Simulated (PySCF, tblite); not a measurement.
# C4H13B2FSi: geometry, infrared bands and NMR shifts

Wanted: the infrared bands and NMR shifts of C4H13B2FSi (`BC[C@@H](B)C[C@H](F)[SiH3]`), by calculation.

Programs: tblite 0.8.0 and PySCF 2.14.0, with density-fitted response routines of our own. Each step states its level of theory. These are calculated values for one molecule in the gas phase, unless marked as measured. Atoms count from 0, in the outputs and in this text.

## Step 1: The molecule as given

21 atoms, charge 0, multiplicity 1; geometry from: force field or distance geometry start.

Bonds of the start (Å): B0–C1 1.60, C1–C2 1.55, C2–B3 1.61, C2–C4 1.54, C4–C5 1.54, C5–F6 1.38, C5–Si7 1.88, B0–H8 1.18, B0–H9 1.18, C1–H10 1.12, C1–H11 1.10, C2–H12 1.11, B3–H13 1.19, B3–H14 1.17, C4–H15 1.11, C4–H16 1.11, C5–H17 1.11, Si7–H18 1.47, Si7–H19 1.47, Si7–H20 1.46.

## Step 2: Relaxing the molecule with GFN2-xTB

The job: settings as JSON, then the geometry in Å.

```
{"job": {"kind": "relax", "xc": "GFN2-xTB", "basis": "xTB"}, "charge": 0, "multiplicity": 1}
B     -2.676100    -1.210300    -0.198500
C     -2.199900     0.191200     0.398700
C     -0.842400     0.650900    -0.188100
B     -0.613800     2.200600     0.190200
C      0.326700    -0.224800     0.305500
C      1.628800     0.053000    -0.466000
F      1.470300    -0.220200    -1.812700
Si     3.030000    -1.008200     0.205500
H     -2.838400    -2.142000     0.512500
H     -2.881100    -1.315200    -1.353900
H     -2.115200     0.089300     1.511500
H     -2.998400     0.923500     0.186200
H     -0.923200     0.605200    -1.291000
H     -0.507800     2.509400     1.329900
H     -0.525300     3.020400    -0.645900
H      0.071000    -1.295000     0.169600
H      0.487900    -0.058300     1.391600
H      1.935500     1.109400    -0.345400
H      2.671000    -2.428600     0.049100
H      3.236500    -0.712600     1.632200
H      4.254900    -0.720700    -0.540200
```

On the command line:

```console
$ OMP_NUM_THREADS=1 python probes_run.py task.json out
```

One launch serves the whole session: the jobs run in the order shown.

The program printed:

```text
step      E/eV     max force
  0    -655.24223    1.242
  1    -655.32841    0.610
  2    -655.37503    0.355
  3    -655.39168    0.293
  4    -655.40187    0.204
  5    -655.40758    0.171
  6    -655.41350    0.198
  7    -655.41773    0.143
  8    -655.42067    0.128
  9    -655.42288    0.105
 10    -655.42504    0.108
 11    -655.42719    0.114
 12    -655.42925    0.089
 13    -655.43088    0.081
 14    -655.43222    0.091
 15    -655.43369    0.147
 16    -655.43545    0.155
 17    -655.43725    0.105
 18    -655.43881    0.099
 19    -655.44028    0.084
 20    -655.44208    0.149
 21    -655.44476    0.193
 22    -655.44847    0.177
 23    -655.45248    0.159
 24    -655.45597    0.124
 25    -655.45905    0.114
 26    -655.46188    0.130
 27    -655.46456    0.133
 28    -655.46728    0.116
 29    -655.47039    0.136
 30    -655.47350    0.148
 31    -655.47675    0.200
 32    -655.47964    0.141
 33    -655.48258    0.116
 34    -655.48411    0.113
 35    -655.48753    0.156
 36    -655.48996    0.150
 37    -655.49193    0.090
 38    -655.49298    0.091
 39    -655.49368    0.076
 40    -655.49441    0.065
 41    -655.49519    0.054
 42    -655.49566    0.059
 43    -655.49628    0.062
 44    -655.49681    0.061
 45    -655.49735    0.053
 46    -655.49789    0.058
 47    -655.49842    0.055
 48    -655.49893    0.075
 49    -655.49946    0.064
 50    -655.49996    0.055
 51    -655.50037    0.048
 52    -655.50071    0.053
 53    -655.50102    0.055
 54    -655.50132    0.038
 55    -655.50159    0.036
 56    -655.50182    0.034
 57    -655.50205    0.047
 58    -655.50234    0.043
 59    -655.50262    0.038
 60    -655.50285    0.034
 61    -655.50306    0.033
 62    -655.50332    0.047
 63    -655.50371    0.050
 64    -655.50416    0.050
 65    -655.50460    0.043
 66    -655.50499    0.041
 67    -655.50544    0.050
 68    -655.50611    0.070
 69    -655.50693    0.071
 70    -655.50761    0.058
 71    -655.50806    0.057
 72    -655.50824    0.071
 73    -655.50876    0.049
 74    -655.50914    0.044
 75    -655.50944    0.052
 76    -655.50965    0.033
 77    -655.50981    0.026
 78    -655.50999    0.034
 79    -655.51021    0.036
 80    -655.51044    0.036
 81    -655.51065    0.033
 82    -655.51085    0.023
 83    -655.51100    0.035
 84    -655.51112    0.031
 85    -655.51124    0.026
 86    -655.51139    0.027
 87    -655.51153    0.023
 88    -655.51166    0.028
 89    -655.51178    0.023
 90    -655.51191    0.025
 91    -655.51206    0.027
 92    -655.51226    0.034
 93    -655.51250    0.051
 94    -655.51274    0.037
 95    -655.51295    0.034
 96    -655.51316    0.038
 97    -655.51339    0.037
 98    -655.51366    0.059
 99    -655.51389    0.051
100    -655.51408    0.037
101    -655.51420    0.025
102    -655.51432    0.023
103    -655.51443    0.024
104    -655.51455    0.020
105    -655.51464    0.019
106    -655.51472    0.021
107    -655.51482    0.018
108    -655.51494    0.024
109    -655.51506    0.022
110    -655.51513    0.021
111    -655.51517    0.019
112    -655.51520    0.015
113    -655.51522    0.008
```

Relaxation path: (not every step is listed)

```
step  energy from step 0 (eV)  largest force (eV/Å)
   0                   0.0000                1.2419
   1                  -0.0862                0.6100
   2                  -0.1328                0.3549
   3                  -0.1495                0.2928
   4                  -0.1596                0.2045
   5                  -0.1654                0.1708
   6                  -0.1713                0.1978
   7                  -0.1755                0.1427
   8                  -0.1784                0.1283
  18                  -0.1966                0.0988
  28                  -0.2251                0.1160
  38                  -0.2508                0.0910
  48                  -0.2567                0.0747
  58                  -0.2601                0.0432
  68                  -0.2639                0.0703
  78                  -0.2678                0.0343
  88                  -0.2694                0.0284
  98                  -0.2714                0.0588
 108                  -0.2727                0.0239
 109                  -0.2728                0.0223
 110                  -0.2729                0.0215
 111                  -0.2729                0.0192
 112                  -0.2730                0.0149
 113                  -0.2730                0.0082
```

Close pairs (by a distance rule), those that changed most:

```
  bond  before (Å)  after (Å)  change (Å)
 C2–B3       1.612      1.573      -0.038
C5–Si7       1.882      1.920      +0.038
 B0–C1       1.596      1.567      -0.029
C1–H10       1.121      1.093      -0.027
C4–H16       1.111      1.092      -0.018
 C4–C5       1.539      1.522      -0.016
C4–H15       1.109      1.094      -0.015
B3–H13       1.186      1.171      -0.014
```

The next job starts from the end point, and lists it.

## Step 3: Infrared spectrum with GFN2-xTB

The job: settings as JSON, then the geometry in Å.

```
{"job": {"kind": "ir", "xc": "GFN2-xTB", "basis": "xTB"}, "charge": 0, "multiplicity": 1}
B     -2.705577    -1.179799    -0.119146
C     -2.150701     0.203218     0.366900
C     -0.798560     0.663347    -0.243147
B     -0.646946     2.157909     0.223769
C      0.311665    -0.289166     0.216928
C      1.657852     0.054158    -0.405652
F      1.575353    -0.117981    -1.789400
Si     3.111377    -1.027663     0.229027
H     -3.500245    -1.736007     0.535331
H     -2.380510    -1.634153    -1.145732
H     -2.089016     0.272950     1.456247
H     -2.924245     0.928067     0.079990
H     -0.885811     0.566682    -1.329246
H     -0.041353     2.425015     1.189872
H     -1.214821     3.004567    -0.350067
H      0.049859    -1.316736    -0.050638
H      0.420681    -0.240604     1.302790
H      1.857783     1.125328    -0.272369
H      2.751163    -2.432123     0.042989
H      3.290951    -0.719653     1.648785
H      4.302180    -0.690414    -0.546243
```

The program printed:

```text
mode    cm-1     km/mol
  1      45.5      1.03
  2      66.1      1.03
  3      91.2      0.68
  4      99.1      0.29
  5     130.3      1.99
  6     140.4      2.20
  7     155.5      0.65
  8     204.8      1.70
  9     244.4      1.17
 10     269.3      5.62
 11     324.3      4.16
 12     343.4      2.68
 13     405.2      4.89
 14     434.1      8.94
 15     544.3     38.77
 16     556.5     66.43
 17     587.8      6.93
 18     734.3      0.95
 19     758.8    178.99
 20     775.5    153.11
 21     779.0    391.22
 22     791.7     47.24
 23     804.4      6.50
 24     829.3    158.56
 25     855.7    189.23
 26     866.7      5.51
 27     935.3     38.20
 28     956.9     34.32
 29    1002.2     48.59
 30    1036.3     16.22
 31    1071.0     11.39
 32    1091.3      1.64
 33    1153.4      0.43
 34    1158.7      9.68
 35    1188.0     45.00
 36    1197.0      4.34
 37    1206.3    143.13
 38    1219.1      3.62
 39    1292.0     11.05
 40    1308.3      0.60
 41    1326.0      0.48
 42    1345.9      2.09
 43    1442.2     13.62
 44    1474.5      0.13
 45    2270.6    253.18
 46    2288.6    269.17
 47    2301.5    296.94
 48    2628.8    117.38
 49    2637.2     90.50
 50    2661.7    141.97
 51    2673.0    126.02
 52    2893.4     41.64
 53    2901.5     29.11
 54    2951.0      9.32
 55    2958.1     31.28
 56    2962.1     55.73
 57    2973.4     67.98
```

The strongest bands and the atoms that carry them (share of the mass-weighted mode):

```
cm⁻¹  km/mol                               atoms
 759   179.0                  H19 57 %, H20 29 %
 776   153.1        H18 49 %, H20 31 %, H19 14 %
 779   391.2        H18 29 %, H20 27 %, H19 23 %
 829   158.6         H13 26 %, H14 26 %, B3 21 %
 856   189.2  H9 27 %, H8 24 %, B0 23 %, C1 11 %
2271   253.2                            H19 96 %
2289   269.2                            H18 96 %
2302   296.9                            H20 96 %
```

## Step 4: Shielding tensors: PBE0/pcSseg-1

Same as in step 3 but for these lines:

```diff
@@ -1,2 +1,2 @@
-{"job": {"kind": "ir", "xc": "GFN2-xTB", "basis": "xTB"}, "charge": 0, "multiplicity": 1}
+{"job": {"kind": "nmr", "xc": "PBE0", "basis": "pcSseg-1"}, "charge": 0, "multiplicity": 1}
 B     -2.705577    -1.179799    -0.119146
```

Method: GIAO PBE0/pcSseg-1 NMR shielding, non-relativistic, gas phase.

The program printed:

```text
coarse grid: 17288 points
cycle   1  E = -598.5611772818  dE =  4.097e-01  |g| = 5.250e-01  |ddm| = 3.841e+00
cycle   2  E = -598.5321912903  dE =  2.899e-02  |g| = 7.016e-01  |ddm| = 9.894e-01
cycle   3  E = -598.6187044486  dE = -8.651e-02  |g| = 6.489e-02  |ddm| = 5.889e-01
cycle   4  E = -598.6193038311  dE = -5.994e-04  |g| = 3.122e-02  |ddm| = 6.902e-02
cycle   5  E = -598.6195233183  dE = -2.195e-04  |g| = 7.344e-03  |ddm| = 3.436e-02
cycle   6  E = -598.6195361105  dE = -1.279e-05  |g| = 1.518e-03  |ddm| = 8.071e-03
cycle   7  E = -598.6195366555  dE = -5.450e-07  |g| = 3.685e-04  |ddm| = 1.550e-03
final grid: 160616 points
cycle   8  E = -598.6712578647  dE = -5.787e-05  |g| = 8.912e-03  |ddm| = 3.215e-02
cycle   9  E = -598.6712466624  dE =  1.120e-05  |g| = 1.165e-02  |ddm| = 1.909e-02
cycle  10  E = -598.6712781974  dE = -3.154e-05  |g| = 1.123e-03  |ddm| = 1.035e-02
cycle  11  E = -598.6712784213  dE = -2.238e-07  |g| = 3.188e-04  |ddm| = 1.127e-03
cycle  12  E = -598.6712784369  dE = -1.565e-08  |g| = 8.119e-05  |ddm| = 2.899e-04
cycle  13  E = -598.6712784385  dE = -1.570e-09  |g| = 1.742e-05  |ddm| = 8.485e-05
cycle  14  E = -598.6712784385  dE = -6.548e-11  |g| = 5.629e-06  |ddm| = 1.973e-05
converged SCF energy = -598.6712784385

GIAO shielding tensors (ppm)
atom      isotropic    diamagn.    paramagn.     s11        s22        s33       span
  0 B        6.129     190.915    -184.787    -72.192    -33.788    124.367    196.559
  1 C      160.950     250.961     -90.011    127.517    154.586    200.746     73.229
  2 C      144.637     250.104    -105.466    110.534    148.926    174.452     63.918
  3 B       13.443     195.336    -181.893    -60.283    -24.702    125.315    185.599
  4 C      138.296     252.794    -114.498    123.605    129.832    161.450     37.845
  5 C       92.718     245.687    -152.968     53.402     78.778    145.975     92.574
  6 F      425.156     476.336     -51.180    389.919    413.674    471.874     81.955
  7 Si     418.891     879.332    -460.441    386.149    408.835    461.690     75.542
  8 H       23.544      29.047      -5.503     16.277     26.566     27.789     11.512
  9 H       23.373      29.780      -6.408     13.931     26.707     29.479     15.548
 10 H       30.154      31.355      -1.202     25.258     29.523     35.680     10.421
 11 H       31.092      29.109       1.982     24.585     29.847     38.843     14.258
 12 H       28.282      33.808      -5.526     23.064     29.694     32.087      9.023
 13 H       24.059      31.507      -7.448     15.329     27.812     29.037     13.708
 14 H       23.966      31.249      -7.284     16.848     26.863     28.186     11.338
 15 H       29.842      35.021      -5.179     25.872     30.410     33.243      7.371
 16 H       30.150      35.214      -5.064     25.715     31.235     33.500      7.785
 17 H       27.077      31.615      -4.538     24.492     26.938     29.803      5.311
 18 H       27.929      28.784      -0.855     24.611     26.987     32.190      7.579
 19 H       27.955      28.614      -0.660     24.524     26.370     32.970      8.447
 20 H       27.672      27.998      -0.326     24.368     25.538     33.111      8.743
```

Run time: 34 s. Hardware: 1 thread of Arm Neoverse V2, shared host; peak memory 1 GiB.

Shifts follow as δ = σ(reference) − σ, with reference shieldings (ppm) from runs at the same level and on the same kind of geometry: ¹H TMS 31.72, ¹³C TMS 186.9, ²⁹Si TMS 349.2, ¹⁹F CFCl3 170.9, ¹¹B BF3·OEt2 100.1. The references are single molecules in the gas phase, so shifts against H2O, NH3, PH3, H3PO4 or CFCl3 are not on the usual liquid scales and can be off by tens of ppm. Atoms listed in one row are averaged.

```
        atoms                               environment  σ (ppm)  δ (ppm)  δ scaled to CDCl3
           C5                 sp3 CH bonded to F and Si     92.7     94.2               90.0
           C4                                   sp3 CH2    138.3     48.6               45.5
           C2                        sp3 CH bonded to B    144.6     42.3               39.4
           C1                       sp3 CH2 bonded to B    160.9     26.0               23.4
       H8, H9           hydrogen on a boron bonded to C    23.46     8.26                  –
     H13, H14           hydrogen on a boron bonded to C    24.01     7.70                  –
          H17  hydrogen on an sp3 CH bonded to F and Si    27.08     4.64               4.48
H18, H19, H20         hydrogen on a silicon bonded to C    27.85     3.86                  –
          H12         hydrogen on an sp3 CH bonded to B    28.28     3.44               3.34
          H15                    hydrogen on an sp3 CH2    29.84     1.88               1.87
          H16                    hydrogen on an sp3 CH2    30.15     1.57               1.58
          H10        hydrogen on an sp3 CH2 bonded to B    30.15     1.56               1.58
          H11        hydrogen on an sp3 CH2 bonded to B    31.09     0.63               0.69
           B0                    boron bonded to C, 2 H      6.1     93.9                  –
           B3                    boron bonded to C, 2 H     13.4     86.6                  –
           F6                 fluorine on an sp3 carbon    425.2   -254.2                  –
          Si7                  silicon bonded to C, 3 H    418.9    -69.7                  –
```

The scaled column applies a straight-line fit of computed shieldings to shifts measured in CDCl3, and one for carbons that bear F (root-mean-square error 0.16 ppm for H, 1.9 ppm for C).

The run also stored atomic charges by several schemes (e):

```
atoms  Mulliken    IAO  Hirshfeld  ESP fit
   B0      0.20   0.08       0.17     0.35
   C1     -0.44  -0.39      -0.12    -0.35
   C2     -0.43  -0.24      -0.10     0.17
   B3      0.18   0.06       0.15     0.21
   C4     -0.19  -0.26      -0.08    -0.12
   C5     -0.07  -0.07      -0.02    -0.07
   F6     -0.35  -0.34      -0.12    -0.22
  Si7      0.51   0.59       0.31     0.31
```

Mayer bond orders: B0–C1 0.99, C1–C2 1.00, C2–B3 0.97, C2–C4 1.00, C4–C5 1.04, C5–F6 0.82, C5–Si7 0.87.

## Step 5: Summary of results

| quantity | value |
| --- | --- |
| strongest single infrared mode (GFN2-xTB) | 779 cm⁻¹, 391 km/mol |
| zero-point energy (GFN2-xTB) | 97.7 kcal/mol |
| ¹³C shifts against TMS (PBE0/pcSseg-1) | 94.2, 48.6, 42.3, 26.0 ppm |
| ¹H shifts against TMS (PBE0/pcSseg-1, means over atoms taken as alike) | 8.26, 7.70, 4.64, 3.86, 3.44, 1.88, 1.57, 1.56, 0.63 ppm |
| ¹¹B shifts against BF3·OEt2 (PBE0/pcSseg-1) | 93.9, 86.6 ppm |
| ¹⁹F shifts against CFCl3 (PBE0/pcSseg-1) | -254.2 ppm |
| ²⁹Si shifts against TMS (PBE0/pcSseg-1) | -69.7 ppm |

In words: The optimisation took 113 steps and gained 0.273 eV; among the close pairs (by a distance rule), C2–B3 changed most, from 1.612 to 1.573 Å. No mode is imaginary among the 57: a minimum at this level. GFN2-xTB is a fitted tight-binding method: band positions and strengths are rough. Its intensities can rank the bands wrongly. The most deshielded carbon is C5 (sp3 CH bonded to F and Si), at 94.2 ppm: pulled downfield by the heteroatom. At PBE0/pcSseg-1: The widest tensor belongs to B0: span 197 ppm, with a paramagnetic part of -185 ppm.
